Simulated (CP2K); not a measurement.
# C3H7FGe (SMILES FC1C[CH]1[GeH3]) at GFN2-xTB

What is the energy change on altering one bond length of C3H7FGe at GFN2-xTB? 

Program for the calculation: CP2K 2026.2.

2 further runs of the same task are left out: 1 that didn't finish, 1 set aside as unsound or not needed.

### Step 1. Starting point

C3H7FGe: 12 atoms, total charge 0, spin state singlet. As SMILES, `FC1C[CH]1[GeH3]`. Geometry: a rough force-field guess.

Bond lengths: F1–C2 1.340 Å, C2–C3 1.501 Å, C2–C4 1.520 Å, C3–C4 1.480 Å, C4–Ge5 1.907 Å, C2–H6 1.128 Å, C3–H7 1.087 Å, C3–H8 1.183 Å, C4–H9 1.156 Å, Ge5–H10 1.524 Å, Ge5–H11 1.563 Å, Ge5–H12 1.530 Å. Some angles: F1–C2–C3 110.5°, F1–C2–C4 116.4°, C3–C2–C4 58.7°, C2–C3–C4 61.3°, C2–C4–C3 60.0°, C2–C4–Ge5 117.5°, C3–C4–Ge5 119.7°, F1–C2–H6 121.5°, C3–C2–H6 117.5°, C4–C2–H6 116.2°.

### Step 2. Energy and gradient at GFN2-xTB

qs.inp reads:

```
&GLOBAL
 PROJECT_NAME qs
 RUN_TYPE ENERGY_FORCE
 PRINT_LEVEL MEDIUM
&END GLOBAL

&FORCE_EVAL
 METHOD QUICKSTEP
 &DFT
  &QS
   METHOD XTB
   EPS_DEFAULT 1.0E-10
   &XTB
    GFN_TYPE TBLITE
    &TBLITE
     METHOD GFN2
    &END TBLITE
    CHECK_ATOMIC_CHARGES F
   &END XTB
  &END QS
  &POISSON
   PERIODIC NONE
   POISSON_SOLVER ANALYTIC
  &END POISSON
  &SCF
   SCF_GUESS ATOMIC
   EPS_SCF 1.0E-07
   MAX_SCF 150
   ADDED_MOS 2
   &DIAGONALIZATION
    ALGORITHM STANDARD
   &END DIAGONALIZATION
   &MIXING
    METHOD DIRECT_P_MIXING
    ALPHA 0.4
   &END MIXING
  &END SCF
  &PRINT
   &MOMENTS
    PERIODIC F
    REFERENCE COM
    MAX_MOMENT 1
   &END MOMENTS
   &MO ON
    ENERGIES T
    OCCUPATION_NUMBERS T
    NDIGITS 6
    &EACH
     QS_SCF 0
    &END EACH
    ADD_LAST NUMERIC
   &END MO
   &HIRSHFELD OFF
   &END HIRSHFELD
  &END PRINT
 &END DFT
 &SUBSYS
  &CELL
   ABC 11.9 11 12.2
   PERIODIC NONE
  &END CELL
  &COORD
   UNIT bohr
   F     -3.6405574     1.1754096     2.8827772
   C     -1.3277216     1.1568903     1.8540103
   C     -0.1271786    -1.3951848     2.1569334
   C     -0.9431623    -0.5888387    -0.3936300
   Ge     1.5270877     0.3656620    -2.8381797
   H     -0.0523454     2.8616123     1.9498194
   H     -1.1914723    -2.8149360     3.1909915
   H      2.0911709    -1.2663055     2.4041096
   H     -2.8432819    -1.5342686    -0.9099031
   H      2.5173042    -2.0027317    -4.1432245
   H      3.7227605     1.6850688    -1.3658940
   H      0.4130941     2.2534984    -4.7237484
  &END COORD
  &TOPOLOGY
   &CENTER_COORDINATES
   &END CENTER_COORDINATES
  &END TOPOLOGY
 &END SUBSYS
 &PRINT
  &FORCES ON
  &END FORCES
 &END PRINT
&END FORCE_EVAL
```

Run with:

```console
$ OMP_NUM_THREADS=1 cp2k.psmp -i qs.inp > qs.out 2>&1
```

Output:

```text
CP2K| version string:                                       CP2K version 2026.2
[...]
 GLOBAL| Method name                                                        CP2K
[...]
 GLOBAL| Run type                                                   ENERGY_FORCE
[...]
                             - Atoms:                                         12
[...]
                             - Spherical basis functions:                     32
[...]
 Number of electrons:                                                         30
[...]
  *** SCF run converged in    15 steps ***
[...]
  Fermi energy:                                                -0.17684735638897
[...]
 TB_DIPOLE| Moment [Debye]          1.63972647      -0.40523639      -1.13475616
 TB_DIPOLE| Derivative [a.u.]       0.00000000       0.00000000       0.00000000
[...]
 ENERGY| Total FORCE_EVAL ( QS ) energy [hartree]            -16.588872706716703
 FORCES| Atomic forces [hartree/bohr]
 FORCES|   Atom     x               y               z               |f|
 FORCES|      1 -1.28720003E-02  1.93682153E-02  2.95135154E-03   2.34419844E-02
 FORCES|      2  3.43852108E-02 -1.39074402E-02 -1.15475192E-02   3.88471982E-02
 FORCES|      3  5.81714940E-02  9.34596518E-03  1.19903354E-02   6.01251854E-02
 FORCES|      4 -5.59936002E-02 -1.03956061E-02  2.47702606E-03   5.70042766E-02
 FORCES|      5  1.36330601E-02  7.35901531E-03 -9.81687876E-03   1.83408436E-02
 FORCES|      6 -2.60962682E-02 -1.38760476E-02  6.65426845E-03   3.02958611E-02
 FORCES|      7  9.37070297E-03  3.62954465E-03 -2.38601591E-03   1.03284433E-02
 FORCES|      8 -4.52365912E-02 -1.15823738E-02  3.39546733E-03   4.68191175E-02
 FORCES|      9  3.15557665E-02  1.60737266E-02 -1.10602481E-03   3.54309805E-02
 FORCES|     10 -1.07816019E-03  8.37839176E-03  1.66329036E-03   8.60966972E-03
 FORCES|     11 -1.10875798E-02 -7.51455662E-03 -8.77992704E-03   1.60153085E-02
 FORCES|     12  5.24796552E-03 -6.87883449E-03  4.50462656E-03   9.75454594E-03
 FORCES| Sum     1.56125113E-16 -1.04083409E-16 -1.40512602E-16
[...]
```

Run time: 0.99 s. Hardware: 1 thread of Intel Xeon 6975P-C (Granite Rapids), shared host; peak memory 0.19 GiB.

### Step 3. The distorted shape

mol.inp reads:

```
&FORCE_EVAL
  METHOD QS
  &DFT
    CHARGE 0
    MULTIPLICITY 1
    &QS
      METHOD XTB
      EPS_DEFAULT 1.0E-10
      &XTB
        GFN_TYPE TBLITE
        &TBLITE
          METHOD GFN2
        &END TBLITE
        CHECK_ATOMIC_CHARGES F
      &END XTB
    &END QS
    &POISSON
      PERIODIC NONE
      POISSON_SOLVER ANALYTIC
    &END POISSON
    &SCF
      SCF_GUESS ATOMIC
      EPS_SCF 1.0E-07
      MAX_SCF 150
      ADDED_MOS 2
      &DIAGONALIZATION
        ALGORITHM STANDARD
      &END DIAGONALIZATION
      &MIXING
        METHOD DIRECT_P_MIXING
        ALPHA 0.4
      &END MIXING
    &END SCF
    &PRINT
      &MOMENTS
        PERIODIC F
        REFERENCE COM
        MAX_MOMENT 1
      &END MOMENTS
      &MO ON
        ENERGIES T
        OCCUPATION_NUMBERS T
        NDIGITS 6
        &EACH
          QS_SCF 0
        &END EACH
        ADD_LAST NUMERIC
      &END MO
      &HIRSHFELD OFF
      &END HIRSHFELD
    &END PRINT
  &END DFT
  &SUBSYS
    &CELL
      ABC [angstrom] 12.5 11 12.2
      PERIODIC NONE
    &END CELL
    &COORD
      UNIT bohr
      F     -1.7404075     2.1208547     3.3990579
      C      0.5724283     2.1023354     2.3702910
      C      1.7729713    -0.4497397     2.6732141
      C      0.9569875     0.3566064     0.1226508
      Ge     3.4272375     1.3111071    -2.3218989
      H      1.8478044     3.8070574     2.4661002
      H      0.7086775    -1.8694909     3.7072723
      H      3.9913208    -0.3208604     2.9203903
      H     -2.8432819    -1.5342686    -0.9099031
      H      4.4174540    -1.0572866    -3.6269438
      H      5.6229103     2.6305139    -0.8496133
      H      2.3132440     3.1989435    -4.2074677
    &END COORD
    &TOPOLOGY
      &CENTER_COORDINATES
      &END CENTER_COORDINATES
    &END TOPOLOGY
  &END SUBSYS
  &PRINT
    &FORCES ON
    &END FORCES
  &END PRINT
&END FORCE_EVAL

&GLOBAL
  PROJECT mol
  RUN_TYPE ENERGY_FORCE
  PRINT_LEVEL MEDIUM
&END GLOBAL
```

Run with:

```console
$ OMP_NUM_THREADS=1 cp2k.psmp -i mol.inp > mol.out 2>&1
```

Output:

```text
CP2K| version string:                                       CP2K version 2026.2
[...]
 GLOBAL| Method name                                                        CP2K
[...]
 GLOBAL| Run type                                                   ENERGY_FORCE
[...]
                             - Atoms:                                         12
[...]
                             - Spherical basis functions:                     32
[...]
 Number of electrons:                                                         30
[...]
  *** SCF run converged in    17 steps ***
[...]
  Fermi energy:                                                -0.36269548739886
[...]
 TB_DIPOLE| Moment [Debye]          2.48261892      -0.03114041      -0.49310190
 TB_DIPOLE| Derivative [a.u.]       0.00000000       0.00000000       0.00000000
[...]
 ENERGY| Total FORCE_EVAL ( QS ) energy [hartree]            -16.444019708899319
 FORCES| Atomic forces [hartree/bohr]
 FORCES|   Atom     x               y               z               |f|
 FORCES|      1 -1.07083332E-02  1.98984731E-02  4.95539205E-03   2.31338181E-02
 FORCES|      2  2.14567270E-02 -1.78767059E-02 -1.67767644E-02   3.25795576E-02
 FORCES|      3  4.66241918E-02  5.20098905E-03  1.21177770E-03   4.69290310E-02
 FORCES|      4 -3.49302146E-02 -2.96220240E-03  1.13281750E-02   3.68404952E-02
 FORCES|      5  4.33511155E-03  2.26588890E-03 -1.47594317E-02   1.55488993E-02
 FORCES|      6 -2.69394287E-02 -1.21620883E-02  5.24121417E-03   3.00186531E-02
 FORCES|      7  9.02153293E-03  4.51092378E-03 -1.35681581E-03   1.01773002E-02
 FORCES|      8 -4.37210393E-02 -1.43461454E-02  1.72149523E-03   4.60467666E-02
 FORCES|      9  4.06095201E-02  2.04562866E-02  8.19308640E-03   4.62030242E-02
 FORCES|     10 -1.24136502E-03  8.48178860E-03  2.30591433E-03   8.87687816E-03
 FORCES|     11 -9.76933832E-03 -6.49618455E-03 -7.28295870E-03   1.38087607E-02
 FORCES|     12  5.26263585E-03 -6.97102352E-03  5.21891566E-03   1.01748506E-02
 FORCES| Sum    -4.68375339E-17  1.47451495E-17  1.11889664E-16
[...]
```

Wall time 1.1 s (1 thread of Intel Xeon 6975P-C (Granite Rapids), shared host); peak memory 0.19 GiB.

### Step 4. What came out

At GFN2-xTB:

```
                                                         quantity         value
                                        first shape: total energy  -16.58887 Eh
           first shape: dipole moment (from atomic charges alone)        2.03 D
                                         first shape: HOMO energy     -11.18 eV
                                         first shape: LUMO energy      -3.92 eV
                                       first shape: HOMO–LUMO gap       7.27 eV
                            first shape: largest force on an atom    3.092 eV/Å
                                    distorted shape: total energy  -16.44402 Eh
       distorted shape: dipole moment (from atomic charges alone)        2.53 D
                                     distorted shape: HOMO energy     -10.73 eV
                                     distorted shape: LUMO energy      -9.01 eV
                                   distorted shape: HOMO–LUMO gap       1.72 eV
                        distorted shape: largest force on an atom    2.413 eV/Å
energy change with the C4–H9 bond stretched from 1.156 to 2.312 Å      3.942 eV
```

**Reading.** One bond (distorted shape) is far stretched, which a spin-restricted single reference describes badly. With the C4–H9 bond stretched from 1.156 to 2.312 Å the energy rises by 3.94 eV (380 kJ/mol). The first shape isn't relaxed at this level, so the change isn't measured from a minimum. A restricted reference can't describe the breaking bond well at this length. The largest force (first shape) is 3.09 eV/Å: the shape isn't a stationary point for this species at this level. The dipole (first shape) comes from point charges on the atoms alone, without atomic dipoles, so it is partial. The dipole (distorted shape) comes from point charges on the atoms alone, without atomic dipoles, so it is partial.
